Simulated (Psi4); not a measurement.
# UHF/aug-cc-pVDZ (density fitting with cc-pvtz-jkfit, sweep point 4) run of CH3Se (SMILES C[Se])

What is the vertical doublet–quartet gap of CH3Se at UHF/aug-cc-pVDZ (density fitting with cc-pvtz-jkfit, sweep point 4)? The job is set up through a Python script.

The calculation is run with Psi4 1.11.

4 further runs of the same task are left out: 2 for a known fault of the program, 2 set aside as unsound or not needed.

## 1. The structure to begin with

The species is CH3Se (5 atoms), meant as a doublet with charge 0. As SMILES, `C[Se]`. Geometry: a GFN2-xTB relaxation, a rough one for these elements and not checked as a minimum.

Bond lengths: C1–Se2 1.948 Å, C1–H3 1.086 Å, C1–H4 1.087 Å, C1–H5 1.086 Å. Angles: Se2–C1–H3 108.9°, Se2–C1–H4 108.9°, Se2–C1–H5 108.8°, H3–C1–H4 110.1°, H3–C1–H5 110.0°, H4–C1–H5 110.1°.

## 2. A single-point energy at UHF/aug-cc-pVDZ (density fitting with cc-pvtz-jkfit, sweep point 4)

calc.py

```python
import psi4

psi4.set_memory('1600 MB')
psi4.set_num_threads(1)
psi4.core.set_output_file('run.log', False)

mol = psi4.geometry("""
0 2
C     -0.119870    -0.107670     0.077530
Se     1.188810     1.063780    -0.765960
H      0.185840    -1.139970    -0.067820
H     -0.165370     0.122270     1.138470
H     -1.089400     0.061590    -0.382230
symmetry c1
""")

options = {'basis': 'aug-cc-pVDZ', 'reference': 'uhf', 'puream': True, 'scf_type': 'df', 'df_basis_scf': 'cc-pvtz-jkfit', 'maxiter': 150}
psi4.set_options(options)

result, w = psi4.energy('hf', molecule=mol, return_wfn=True)
print('E =', round(result, 9))
```

On the command line:

```sh
$ python calc.py
```

run.log:

```text
=> Loading Basis Set <=

    Name: AUG-CC-PVDZ
    Role: ORBITAL
    Keyword: BASIS

         ---------------------------------------------------------
                                   SCF
                              UHF Reference
                        1 Threads,   1525 MiB Core
         ---------------------------------------------------------

  ==> Geometry <==

    Molecular point group: c1
    Full point group: C1

    Geometry (in Angstrom), charge = 0, multiplicity = 2:

       Center              X                  Y                   Z               Mass
    ------------   -----------------  -----------------  -----------------  -----------------
         C           -1.094062425664    -0.979357051548     0.705175819223    12.000000000000
         SE           0.214617574336     0.192092948452    -0.138314180777    79.916521800000
         H           -0.788352425664    -2.011657051548     0.559825819223     1.007825032230
         H           -1.139562425664    -0.749417051548     1.766115819223     1.007825032230
         H           -2.063592425664    -0.810097051548     0.245415819223     1.007825032230

  Running in c1 symmetry.

  Rotational constants: A =      5.27624  B =      0.31537  C =      0.31536 [cm^-1]
  Rotational constants: A = 158177.59984  B =   9454.48547  C =   9454.18575 [MHz]
  Nuclear repulsion =   86.489767000142692

  Charge       = 0
  Multiplicity = 2
  Electrons    = 43
  Nalpha       = 22
  Nbeta        = 21

  ==> Algorithm <==

  SCF Algorithm Type is DF.
  DIIS enabled.
  MOM disabled.
  Fractional occupation disabled.
  Guess Type is SAD.
  Energy threshold   = 1.00e-06
  Density threshold  = 1.00e-06
  Integral threshold = 1.00e-12

  ==> Primary Basis <==

  Basis Set: AUG-CC-PVDZ
    Blend: AUG-CC-PVDZ
    Number of shells: 38
    Number of basis functions: 86
    Number of Cartesian functions: 91
    Spherical Harmonics?: true
    Max angular momentum: 2

   => Loading Basis Set <=

    Name: CC-PVTZ-JKFIT
    Role: JKFIT
    Keyword: DF_BASIS_SCF

  ==> Integral Setup <==

  DFHelper Memory: AOs need 0.023 GiB; user supplied 1.118 GiB.
  SCF_SUBTYPE=INCORE selected. In-core MEM_DF algorithm will be used.
  Using in-core AOs.

  ==> MemDFJK: Density-Fitted J/K Matrices <==

    J tasked:                   Yes
    K tasked:                   Yes
    wK tasked:                   No
    Memory [MiB]:              1144
    Algorithm:                 Core
    Schwarz Cutoff:           1E-12
    Mask sparsity (%):       0.0000
    Fitting Condition:        1E-10

   => Auxiliary Basis Set <=

  Basis Set: CC-PVTZ-JKFIT
    Blend: CC-PVTZ-JKFIT
    Number of shells: 106
    Number of basis functions: 376
    Number of Cartesian functions: 470
    Spherical Harmonics?: true
    Max angular momentum: 4

  Minimum eigenvalue in the overlap matrix is 6.6581319727E-04.
  Reciprocal condition number of the overlap matrix is 7.8007241332E-05.
    Using symmetric orthogonalization.

  ==> Pre-Iterations <==

  SCF Guess: Superposition of Atomic Densities via on-the-fly atomic UHF (no occupation information).

   -------------------------
    Irrep   Nso     Nmo
   -------------------------
     A         86      86
   -------------------------
    Total      86      86
   -------------------------

  ==> Iterations <==

                           Total Energy        Delta E     RMS |[F,P]|

   @DF-UHF iter SAD: -2435.96097910963636   -2.43596e+03   0.00000e+00
   @DF-UHF iter   1: -2439.16912910720202   -3.20815e+00   9.15766e-03 DIIS/ADIIS
   @DF-UHF iter   2: -2439.39362315099788   -2.24494e-01   2.75749e-03 DIIS/ADIIS
   @DF-UHF iter   3: -2439.41513580262699   -2.15127e-02   3.71718e-04 DIIS/ADIIS
   @DF-UHF iter   4: -2439.41670638453616   -1.57058e-03   1.34682e-04 DIIS/ADIIS
   @DF-UHF iter   5: -2439.41690787755397   -2.01493e-04   4.89408e-05 DIIS
   @DF-UHF iter   6: -2439.41693037390451   -2.24964e-05   1.73418e-05 DIIS
   @DF-UHF iter   7: -2439.41693425924495   -3.88534e-06   7.31197e-06 DIIS
   @DF-UHF iter   8: -2439.41693531976443   -1.06052e-06   3.91741e-06 DIIS
   @DF-UHF iter   9: -2439.41693576037233   -4.40608e-07   1.80946e-06 DIIS
   @DF-UHF iter  10: -2439.41693586700740   -1.06635e-07   4.47987e-07 DIIS
  Energy and wave function converged.

  ==> Post-Iterations <==

   @Spin Contamination Metric:   1.052864795E-02
   @S^2 Expected:                7.500000000E-01
   @S^2 Observed:                7.605286479E-01
   @S   Expected:                5.000000000E-01
   @S   Observed:                5.000000000E-01

    Orbital Energies [Eh]
    ---------------------

    Alpha Occupied:

       1A   -460.889009     2A    -60.685577     3A    -54.291873
       4A    -54.287204     5A    -54.285987     6A    -11.268317
       7A     -8.928795     8A     -6.671115     9A     -6.658515
      10A     -6.650762    11A     -2.648559    12A     -2.647218
      13A     -2.637931    14A     -2.632476    15A     -2.631060
      16A     -1.014484    17A     -0.843523    18A     -0.601536
      19A     -0.592751    20A     -0.465968    21A     -0.404497
      22A     -0.346669

    Alpha Virtual:

      23A      0.034947    24A      0.057131    25A      0.059346
      26A      0.066141    27A      0.116780    28A      0.120724
      29A      0.128670    30A      0.152136    31A      0.156582
      32A      0.159300    33A      0.215146    34A      0.244530
      35A      0.259799    36A      0.260827    37A      0.306175
      38A      0.318348    39A      0.360920    40A      0.363830
      41A      0.385019    42A      0.427042    43A      0.429937
      44A      0.433696    45A      0.505682    46A      0.518246
      47A      0.529845    48A      0.531508    49A      0.561625
      50A      0.603707    51A      0.607774    52A      0.640561
      53A      0.646428    54A      0.662411    55A      0.701013
      56A      0.711618    57A      0.826248    58A      0.858358
      59A      0.867756    60A      1.013214    61A      1.018672
      62A      1.032776    63A      1.038559    64A      1.055174
      65A      1.087605    66A      1.106109    67A      1.130252
      68A      1.209251    69A      1.366487    70A      1.390599
      71A      1.398894    72A      1.762526    73A      1.766913
      74A      1.859524    75A      1.993798    76A      2.036506
      77A      2.040682    78A      2.091541    79A      2.210730
      80A      2.214382    81A      2.360734    82A      2.497340
      83A      2.497636    84A      2.823857    85A      2.918911
      86A      2.922827

    Beta Occupied:

       1A   -460.885491     2A    -60.683574     3A    -54.285947
       4A    -54.284813     5A    -54.282549     6A    -11.269694
       7A     -8.921606     8A     -6.656168     9A     -6.648466
      10A     -6.647620    11A     -2.640930    12A     -2.639965
      13A     -2.631465    14A     -2.630653    15A     -2.628325
      16A     -0.994387    17A     -0.773106    18A     -0.591365
      19A     -0.586254    20A     -0.453536    21A     -0.324985

    Beta Virtual:

      22A      0.005994    23A      0.035543    24A      0.059407
      25A      0.059470    26A      0.068094    27A      0.118550
      28A      0.129758    29A      0.136572    30A      0.158008
      31A      0.161129    32A      0.163455    33A      0.223075
      34A      0.253102    35A      0.266627    36A      0.267117
      37A      0.323681    38A      0.329977    39A      0.384452
      40A      0.388117    41A      0.391390    42A      0.432495
      43A      0.434738    44A      0.435484    45A      0.506089
      46A      0.532936    47A      0.535523    48A      0.539328
      49A      0.562289    50A      0.609004    51A      0.609224
      52A      0.648190    53A      0.650388    54A      0.664926
      55A      0.711938    56A      0.713581    57A      0.865597
      58A      0.875176    59A      0.878873    60A      1.016990
      61A      1.020318    62A      1.065746    63A      1.084995
      64A      1.085549    65A      1.092171    66A      1.136202
      67A      1.140049    68A      1.224251    69A      1.366424
      70A      1.400232    71A      1.401536    72A      1.764163
      73A      1.766517    74A      1.861426    75A      1.995617
      76A      2.039821    77A      2.042008    78A      2.092686
      79A      2.211613    80A      2.213988    81A      2.362097
      82A      2.498223    83A      2.498853    84A      2.825179
      85A      2.920333    86A      2.922800

    Final Occupation by Irrep:
              A
    DOCC [    21 ]
    SOCC [     1 ]
    NA   [    22 ]
    NB   [    21 ]

  @DF-UHF Final Energy: -2439.41693586700740

   => Energetics <=

    Nuclear Repulsion Energy =             86.4897670001426917
    One-Electron Energy =               -3568.2687165574557184
    Two-Electron Energy =                1042.3620136903055027
    Total Energy =                      -2439.4169358670073962

  UHF NO Occupations:
  HONO-2 :   20  A 1.9993192
  HONO-1 :   21  A 1.9958239
  HONO-0 :   22  A 1.0000000
  LUNO+0 :   23  A 0.0041761
  LUNO+1 :   24  A 0.0006808
  LUNO+2 :   25  A 0.0002242
  LUNO+3 :   26  A 0.0001483

Computation Completed

Properties will be evaluated at   0.000000,   0.000000,   0.000000 [a0]

Properties computed using the SCF density matrix

 Multipole Moments:

 ------------------------------------------------------------------------------------
     Multipole            Electronic (a.u.)      Nuclear  (a.u.)        Total (a.u.)
 ------------------------------------------------------------------------------------

 L = 1.  Multiply by 2.5417464519 to convert [e a0] to [Debye]
 Dipole X            :          5.7133218           -6.1583988           -0.4450770
 Dipole Y            :          5.1129562           -5.5107309           -0.3977747
 Dipole Z            :         -3.6812275            3.9679151            0.2866876
 Magnitude           :                                                    0.6621994

 ------------------------------------------------------------------------------------

	total time  =          2 seconds =       0.03 minutes
```

Standard output:

```text
E = -2439.416935867
```

Wall time 2.5 s (1 thread of INTEL XEON PLATINUM 8581C at 2.30GHz (Emerald Rapids), shared host); peak memory 0.3 GiB.

(Part 1 of 2 ends here.)
